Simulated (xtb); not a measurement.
# B2SiN2H8 (SMILES B[SiH2]B(N)N): GFN2-xTB

What is the vertical singlet–triplet gap of B2SiN2H8 at GFN2-xTB? 

The results are computed with xtb 6.7.1.

15 further runs of the same task are left out: 15 set aside as unsound or not needed.

### 1 The system as given

B2SiN2H8: 13 atoms, total charge 0, spin state singlet. As SMILES, `B[SiH2]B(N)N`. The shape is that of a GFN2-xTB optimisation.

Bond lengths: B1–Si2 1.944 Å, Si2–B3 1.982 Å, B3–N4 1.404 Å, B3–N5 1.404 Å, B1–H6 1.173 Å, B1–H7 1.174 Å, Si2–H8 1.486 Å, Si2–H9 1.486 Å, N4–H10 1.007 Å, N4–H11 1.004 Å, N5–H12 1.007 Å, N5–H13 1.004 Å. Some angles: B1–Si2–B3 106.4°, Si2–B3–N4 120.7°, Si2–B3–N5 120.9°, N4–B3–N5 118.3°, B1–Si2–H8 114.1°, B1–Si2–H9 114.2°, B3–Si2–H8 110.6°, B3–Si2–H9 110.5°, Si2–B1–H6 121.8°, Si2–B1–H7 121.7°.

### 2 Energy and forces at GFN2-xTB

The input, mol.coord:

```
$coord
     -3.931934250248      1.408960901260      1.339154418216  b
     -1.332030150726     -1.145967716496      1.796411448592  si
      1.400154777519     -0.319647173980     -0.628371730961  b
      1.228000727566     -1.062460719048     -3.170242341195  n
      3.493744556469      1.129111359464      0.118221266357  n
     -3.861069520574      3.349747425773      2.406528425188  h
     -5.518170359258      1.198161952058     -0.198213373212  h
     -2.232390162804     -3.777997160136      1.412003360320  h
     -0.316888173838     -1.299715833995      4.409940473472  h
      2.557668720636     -0.675747164905     -4.475721839870  h
     -0.180827892865     -2.129815828759     -3.857951472468  h
      4.913061156892      1.615545761204     -1.052879807596  h
      3.780661673971      1.709824197561      1.901064481374  h
$end
```

Run with:

```sh
xtb mol.coord --grad | tee out.txt
```

What it wrote:

```text
* xtb version 6.7.1
[...]
          :  # basis functions                  34          :
[...]
          :  # electrons                        28          :
[...]
          :  Hamiltonian                  GFN2-xTB          :
[...]
          :  net charge                          0          :
          :  unpaired electrons                  0          :
[...]
   *** convergence criteria satisfied after 14 iterations ***
[...]
         ::                     SUMMARY                     ::
         :::::::::::::::::::::::::::::::::::::::::::::::::::::
         :: total energy             -14.118366265989 Eh    ::
         :: gradient norm              0.000990657652 Eh/a0 ::
         :: HOMO-LUMO gap              2.122012190925 eV    ::
         ::.................................................::
         :: SCC energy               -14.291786762363 Eh    ::
         :: -> isotropic ES            0.063059342770 Eh    ::
         :: -> anisotropic ES          0.008447396980 Eh    ::
         :: -> anisotropic XC          0.003960394901 Eh    ::
         :: -> dispersion             -0.007259097645 Eh    ::
         :: repulsion energy           0.173420496374 Eh    ::
         :: add. restraining           0.000000000000 Eh    ::
         :: total charge               0.000000000000 e     ::
         :::::::::::::::::::::::::::::::::::::::::::::::::::::
[...]
        14        2.0000           -0.3320703              -9.0361 (HOMO)
        15                         -0.2540878              -6.9141 (LUMO)
[...]
     #   Z          covCN         q      C6AA      α(0)
     1   5 b        2.817     0.155    18.919     7.266
     2  14 si       3.701     0.314   101.872    19.330
     3   5 b        2.613     0.203    18.784     7.341
     4   7 n        2.565    -0.362    29.355     8.047
     5   7 n        2.565    -0.361    29.316     8.041
     6   1 h        0.938    -0.113     6.025     3.838
     7   1 h        0.938    -0.113     6.052     3.846
     8   1 h        0.911    -0.145     7.438     4.266
     9   1 h        0.911    -0.147     7.537     4.294
    10   1 h        0.860     0.140     1.470     1.899
    11   1 h        0.861     0.143     1.448     1.885
    12   1 h        0.860     0.140     1.467     1.898
    13   1 h        0.861     0.144     1.440     1.880
[...]
molecular dipole:
                 x           y           z       tot (Debye)
 q only:        0.551       0.070      -0.405
   full:        0.773       0.458      -0.873       3.184
molecular quadrupole (traceless):
[...]
          | TOTAL ENERGY              -14.118366265989 Eh   |
          | GRADIENT NORM               0.000990657652 Eh/α |
          | HOMO-LUMO GAP               2.122012190925 eV   |
           -------------------------------------------------
[...]
```

Standard error:

```text
normal termination of xtb
```

Wall time 0.047 s (1 thread of Intel Xeon Platinum 8259CL at 2.50GHz (Skylake/Cascade Lake), shared host).

### 3 The triplet

The input, .CHRG:

```
0
```

The input, .UHF:

```
2
```

The input, geom.xyz:

```xyz
13

B     -2.08069000     0.74559000     0.70865000
Si    -0.70488000    -0.60642000     0.95062000
B      0.74093000    -0.16915000    -0.33252000
N      0.64983000    -0.56223000    -1.67762000
N      1.84881000     0.59750000     0.06256000
H     -2.04319000     1.77261000     1.27348000
H     -2.92009000     0.63404000    -0.10489000
H     -1.18133000    -1.99923000     0.74720000
H     -0.16769000    -0.68778000     2.33364000
H      1.35346000    -0.35759000    -2.36845000
H     -0.09569000    -1.12705000    -2.04154000
H      2.59988000     0.85491000    -0.55716000
H      2.00064000     0.90480000     1.00600000
```

Run with:

```sh
xtb geom.xyz --gfn 2 --grad --json | tee geom.out
```

What it wrote:

```text
* xtb version 6.7.1
[...]
          :  # basis functions                  34          :
[...]
          :  # electrons                        28          :
[...]
          :  Hamiltonian                  GFN2-xTB          :
[...]
          :  net charge                          0          :
          :  unpaired electrons                  2          :
[...]
   *** convergence criteria satisfied after 14 iterations ***
[...]
         ::                     SUMMARY                     ::
         :::::::::::::::::::::::::::::::::::::::::::::::::::::
         :: total energy             -14.024989375858 Eh    ::
         :: gradient norm              0.020372153272 Eh/a0 ::
         :: HOMO-LUMO gap              1.577597443567 eV    ::
         ::.................................................::
         :: SCC energy               -14.198409872236 Eh    ::
         :: -> isotropic ES            0.070933384808 Eh    ::
         :: -> anisotropic ES          0.006810829703 Eh    ::
         :: -> anisotropic XC          0.005566083251 Eh    ::
         :: -> dispersion             -0.007339234142 Eh    ::
         :: repulsion energy           0.173420496379 Eh    ::
         :: add. restraining           0.000000000000 Eh    ::
         :: total charge              -0.000000000000 e     ::
         :::::::::::::::::::::::::::::::::::::::::::::::::::::
[...]
        15        1.0000           -0.2186317              -5.9493 (HOMO)
        16                         -0.1606560              -4.3717 (LUMO)
[...]
     #   Z          covCN         q      C6AA      α(0)
     1   5 B        2.817     0.052    20.567     7.576
     2  14 Si       3.701     0.404    99.573    19.111
     3   5 B        2.613     0.217    18.569     7.299
     4   7 N        2.565    -0.360    29.307     8.040
     5   7 N        2.565    -0.360    29.294     8.038
     6   1 H        0.938    -0.120     6.314     3.929
     7   1 H        0.938    -0.122     6.379     3.949
     8   1 H        0.911    -0.153     7.834     4.378
     9   1 H        0.911    -0.155     7.935     4.406
    10   1 H        0.860     0.149     1.408     1.859
    11   1 H        0.861     0.149     1.407     1.858
    12   1 H        0.860     0.150     1.403     1.855
    13   1 H        0.861     0.148     1.412     1.861
[...]
molecular dipole:
                 x           y           z       tot (Debye)
 q only:        1.041      -0.175      -0.523
   full:        1.467      -0.162      -0.811       4.279
molecular quadrupole (traceless):
[...]
          | TOTAL ENERGY              -14.024989375858 Eh   |
          | GRADIENT NORM               0.020372153272 Eh/α |
          | HOMO-LUMO GAP               1.577597443567 eV   |
           -------------------------------------------------
[...]
```

Standard error:

```text
normal termination of xtb
```

Run time: 0.056 s. Hardware: 1 thread of Intel Xeon Platinum 8259CL at 2.50GHz (Skylake/Cascade Lake), shared host.

### 4 What came out

At GFN2-xTB:

| quantity | value |
| --- | --- |
| singlet: total energy | -14.11837 Eh |
| singlet: dipole moment | 3.18 D |
| singlet: HOMO energy | -9.04 eV |
| singlet: LUMO energy | -6.91 eV |
| singlet: HOMO–LUMO gap | 2.12 eV |
| singlet: dispersion energy | -19.06 kJ/mol |
| singlet: largest force on an atom | 0.031 eV/Å |
| singlet: mean polarisability (D4 model) | 73.8 bohr³ |
| triplet: total energy | -14.02499 Eh |
| triplet: dipole moment | 4.28 D |
| triplet: HOMO energy (partly filled) | -5.95 eV |
| triplet: LUMO energy | -4.37 eV |
| triplet: dispersion energy | -19.27 kJ/mol |
| triplet: largest force on an atom | 0.702 eV/Å |
| triplet: mean polarisability (D4 model) | 74.2 bohr³ |
| vertical energy of the triplet above the singlet | 2.541 eV |

The method runs without spin polarisation, so open shells lack the exchange term that lowers high spin: such gaps come out too high and can have the wrong sign. At this shape the triplet lies 2.54 eV (59 kcal/mol) above the singlet.
